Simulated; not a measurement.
# AcTe (WC type): response to moved atoms and strain

How does AcTe (WC type) push back when it is distorted? Each run changes the relaxed cell in one way. The cell was built by placing the elements on the sites of a structure type; the runs don't test whether it is the stable form.

Method: DFT PBEsol, scalar-relativistic, plane waves, PAW.

## Step 1: Starting point

Symmetry: P-6m2, No. 187, hexagonal system. The conventional cell has a = 4.383 Å, b = 4.383 Å, c = 4.357 Å, α = 90.00°, β = 90.00°, γ = 120.00°. Around Ac (site symmetry -6m2) lie 6 Te at 3.34 Å. Te (site symmetry -6m2) has 6 Ac at 3.34 Å as nearest neighbours.

Coordinates:

```cif
data_structure
_symmetry_space_group_name_H-M 'P-6m2'
_symmetry_Int_Tables_number 187
_cell_length_a 4.3834
_cell_length_b 4.3834
_cell_length_c 4.3573
_cell_angle_alpha 90.000
_cell_angle_beta 90.000
_cell_angle_gamma 120.000
_cell_volume 72.50
loop_
_atom_site_label
_atom_site_type_symbol
_atom_site_symmetry_multiplicity
_atom_site_Wyckoff_symbol
_atom_site_fract_x
_atom_site_fract_y
_atom_site_fract_z
_atom_site_occupancy
Ac1 Ac 1 a 0.00000 0.00000 0.00000 1
Te1 Te 1 f 0.66667 0.33333 0.50000 1
```

This cell comes from an earlier session at PBEsol: 36.252 Å³/atom at 0.00 GPa, on a 8×8×8 mesh.

The changes: atom 2 (Te) moved 0.02 Å along y; strain e2 = +0.03, atoms carried along.

## Step 2: Atom 2 (Te) moved 0.02 Å along y

input.yaml reads:

```yaml
crystal:
  lattice:
    - [4.3833500537, 0.0, 0.0]
    - [-2.1916750269, 3.7960925002, 0.0]
    - [0.0, 0.0, 4.3573230942]
  atoms:
    - { symbol: Ac, position: [0.0, 0.0, 0.0] }
    - { symbol: Te, position: [0.6693009544, 0.3386019088, 0.5] }
basis:
  ecutwfc: 600
  ecutrho_ratio: 5
kpoints:
  mp_grid: { grid: [8, 8, 8] }
hamiltonian:
  xc: pbesol
scf:
  occupations: { method: gaussian, width: 0.05 }
output:
  forces: true
  stress: true
  eigenvalues: true
  write_density: true
  write_potential: true
  elf: true
  volumetric_format: npy
```

Command:

```console
$ dft run input.yaml --threads 4 --pin off --max-ram 4096MiB --backend cpu --events-out ev --progress --plain --runs-dir out
```

The log of the run (excerpt; [...] marks lines left out):

```text
Warning: RAYON_NUM_THREADS=4 ignored (pool sized by the plan → 4); use --threads N
[...]
Pseudopotentials: kind: paw
Pseudopotential: Ac, paw, valence charge 21, recommended cutoff 590 eV (normal), Ac.paw
Pseudopotential: Te, paw, valence charge 16, recommended cutoff 420 eV (normal), Te.paw
Functional definition: PBEsol
[...]
Crystal: 2 atoms, lattice volume = 72.504 Å³
Basis set: ecut = 600 eV, 2411 PW (Γ), exchange–correlation on 80×80×80 points (8 copies of the dense FFT grid, shifted against one another)
Bands: 23, of which v1, the nominal top of the filled ones, is band 19 counted from 1 (18 counted from 0)
Symmetry: 4 space group operations
Space group: Amm2 (ITA 38), of the structure as read, at distance tolerance 4.2e-5 Å
k-points: 105 of 512 (time reversal used)
[...]
SCF iter   1: F=—  HF=-22764.018812 eV  |F-HF|=—  |Δ(HF+E_count)|=         —  Δρ=4.53e-2  dr2=3.52e0  ethr=3.10e-3  ⟨swp⟩=10.8  Hψ=15691  notcnv=0
[...]
SCF iter   8: F=-22762.713018 eV  HF=-22762.713018 eV  |F-HF|=3.04e-8  |Δ(HF+E_count)|=   8.70e-8  Δρ=7.37e-6  dr2=4.62e-8  ethr=2.70e-10  ⟨swp⟩=14.6  Hψ=24050  notcnv=0
[...]
SCF converged after 8 iterations
Free energy (F): -22762.713018 eV
[...]
E sigma→0 (E₀):  -22762.711524 eV
Entropy (-TS):   -0.002988 eV (-1.494 meV/atom)
Fermi energy:    12.429396 eV
[...]
--- Forces (eV/Å), atoms counted from 1 ---
  atom   1  Ac    -0.00000000     0.08259102     0.00000000
  atom   2  Te     0.00000000    -0.08263635     0.00000000
[...]
--- Stress (GPa, compression-positive) ---
       -0.235258      -0.000000       0.000000
       -0.000000       0.166712       0.000000
        0.000000       0.000000       0.088189
  P = ⅓ Tr σ = 0.0065 GPa (0.065 kbar)
--- Band table (eV; the first three rows and the last of 105) ---
  k-point 0: bands = ["-62.4644", "-62.4642", "-62.4485", "-62.4472", "-62.4284", "-24.6289", "-24.6283", "-24.6227", "-24.6012", "-24.6012", "-23.3170", "-2.9893", "-2.8981", "-2.8929", "0.2943", "9.9329", "9.9496", "10.3783", "11.1061", "12.9563", "14.9347", "15.0147", "15.5005"]
[...]
```

It took 13 s on 4 threads of Arm Neoverse V1, shared host; peak memory 0.64 GiB.

In short: volume 36.252 Å³/atom, pressure 0.01 GPa, a metal on this mesh.

Forces on the atoms, as numbers:

| atom | x (eV/Å) | y (eV/Å) | z (eV/Å) |
| --- | --- | --- | --- |
| Ac1 | 0.000 | 0.083 | 0.000 |
| Te2 | 0.000 | -0.083 | 0.000 |

The maps below are laid out on the conventional cell.

Density in the ac plane at y = 0.000 (fractional), which holds Ac and Te.

Ten even steps from '0' (0.01 e/Å³) to '9' (43.41 e/Å³):
```
21000000000001
00000000000000
00000000000000
00000000000000
00000000000000
00000023200000
00000023200000
00000001000000
00000000000000
00000000000000
00000000000000
00000000000000
00000000000000
00000000000000
00000000000000
00000000000000
00000000000000
00000000000000
21000000000001
92100000000012
```
Columns run along a and rows up along c, over one cell in 14 and 20 even steps from the bottom left corner. Atoms in the plane (fractional): Ac at (0.00, 0.00), Te at (0.50, 0.67).

ELF in the same plane.

Values, 12 rows by 6 columns:
```
0.48 0.67 0.17 0.35 0.17 0.67
0.41 0.21 0.56 0.69 0.56 0.21
0.11 0.47 0.53 0.25 0.53 0.47
0.16 0.61 0.37 0.02 0.37 0.61
0.15 0.53 0.54 0.29 0.54 0.53
0.16 0.29 0.65 0.66 0.65 0.29
0.27 0.18 0.17 0.22 0.17 0.18
0.43 0.22 0.06 0.04 0.06 0.22
0.21 0.11 0.07 0.07 0.07 0.11
0.55 0.21 0.06 0.12 0.06 0.21
0.49 0.66 0.13 0.16 0.13 0.66
0.01 0.61 0.27 0.16 0.27 0.61
```
Columns run along a and rows up along c, over one cell in 6 and 12 even steps from the bottom left corner. Atoms in the plane (fractional): Ac at (0.00, 0.00), Te at (0.50, 0.67).

Both are smooth PAW fields of the valence electrons: close to the nuclei they are not physical.

Maxima of ELF outside the ion cores: 0.72 beside Te, off the lines to its neighbours, 1.3 Å from Te.

## Step 3: Strain e2 = +0.03, atoms carried along

input.yaml reads:

```yaml
crystal:
  lattice:
    - [4.3833500537, 0.0, 0.0]
    - [-2.1916750269, 3.9099752752, 0.0]
    - [0.0, 0.0, 4.3573230942]
  atoms:
    - { symbol: Ac, position: [0.0, 0.0, 0.0] }
    - { symbol: Te, position: [0.6666666667, 0.3333333333, 0.5] }
basis:
  ecutwfc: 600
  ecutrho_ratio: 5
kpoints:
  mp_grid: { grid: [8, 8, 8] }
hamiltonian:
  xc: pbesol
scf:
  occupations: { method: gaussian, width: 0.05 }
output:
  forces: true
  stress: true
  eigenvalues: true
```

Command:

```console
$ dft run input.yaml --threads 4 --pin off --max-ram 4096MiB --backend cpu --events-out ev --progress --plain --runs-dir out
```

The log of the run (excerpt; [...] marks lines left out):

```text
Warning: RAYON_NUM_THREADS=4 ignored (pool sized by the plan → 4); use --threads N
[...]
[... 4 set-up lines as earlier in the session ...]
[...]
Crystal: 2 atoms, lattice volume = 74.679 Å³
Basis set: ecut = 600 eV, 2503 PW (Γ), exchange–correlation on 80×90×80 points (8 copies of the dense FFT grid, shifted against one another)
Bands: 23, of which v1, the nominal top of the filled ones, is band 19 counted from 1 (18 counted from 0)
[... 2 set-up lines as earlier in the session ...]
k-points: 105 of 512 (time reversal used)
[...]
SCF iter   1: F=—  HF=-22763.991065 eV  |F-HF|=—  |Δ(HF+E_count)|=         —  Δρ=4.44e-2  dr2=3.51e0  ethr=3.10e-3  ⟨swp⟩=11.2  Hψ=15940  notcnv=0
[...]
SCF iter   9: F=-22762.698844 eV  HF=-22762.698844 eV  |F-HF|=2.67e-9  |Δ(HF+E_count)|=   4.64e-8  Δρ=3.15e-6  dr2=7.68e-9  ethr=2.70e-10  ⟨swp⟩=11.4  Hψ=14353  notcnv=0
[...]
SCF converged after 9 iterations
Free energy (F): -22762.698844 eV
[...]
E sigma→0 (E₀):  -22762.697305 eV
Entropy (-TS):   -0.003079 eV (-1.540 meV/atom)
Fermi energy:    12.029970 eV
[...]
--- Forces (eV/Å), atoms counted from 1 ---
  atom   1  Ac     0.00000000    -0.11923461     0.00000000
  atom   2  Te    -0.00000000     0.11919773    -0.00000000
[...]
--- Stress (GPa, compression-positive) ---
       -0.794574       0.000000      -0.000000
        0.000000      -2.098996      -0.000000
       -0.000000      -0.000000      -1.090829
  P = ⅓ Tr σ = -1.3281 GPa (-13.281 kbar)
--- Band table (eV; the first three rows and the last of 105) ---
  k-point 0: bands = ["-62.9914", "-62.9909", "-62.9765", "-62.9735", "-62.9554", "-25.0476", "-25.0455", "-25.0407", "-25.0231", "-25.0228", "-23.8236", "-3.4575", "-3.4213", "-3.3923", "-0.0526", "9.3949", "9.5635", "9.9795", "10.7778", "12.4023", "14.4019", "14.6143", "15.0108"]
[...]
```

Run time: 10 s. Hardware: 4 threads of Arm Neoverse V1, shared host; peak memory 0.64 GiB.

In short: volume 37.340 Å³/atom, pressure -1.33 GPa, no gap.

Forces on the atoms, as numbers:

| atom | x (eV/Å) | y (eV/Å) | z (eV/Å) |
| --- | --- | --- | --- |
| Ac1 | 0.000 | -0.119 | 0.000 |
| Te2 | 0.000 | 0.119 | 0.000 |

## Step 4: The distortions side by side

| change | change of free energy (meV/atom) | largest force (eV/Å) | largest change of stress (GPa) |
| --- | --- | --- | --- |
| atom 2 (Te) moved 0.02 Å along y | 0.41 | 0.083 | 0.21 |
| strain e2 = +0.03, atoms carried along | 7.50 | 0.119 | 2.06 |

Moving atom 2 by 0.02 Å meets a restoring force of 0.083 eV/Å along the move, a force constant of about 4.1 eV/Å². The strain e2 = +0.03 changes that stress component by -2.06 GPa (compression positive), a ratio of 69 GPa; that is a secant over a finite strain with the atoms carried along, not the elastic constant. Not one of these changes lowers the energy. For elements this heavy, spin–orbit coupling would shift levels and gaps; it isn't included here. Spin polarisation wasn't allowed in this run.
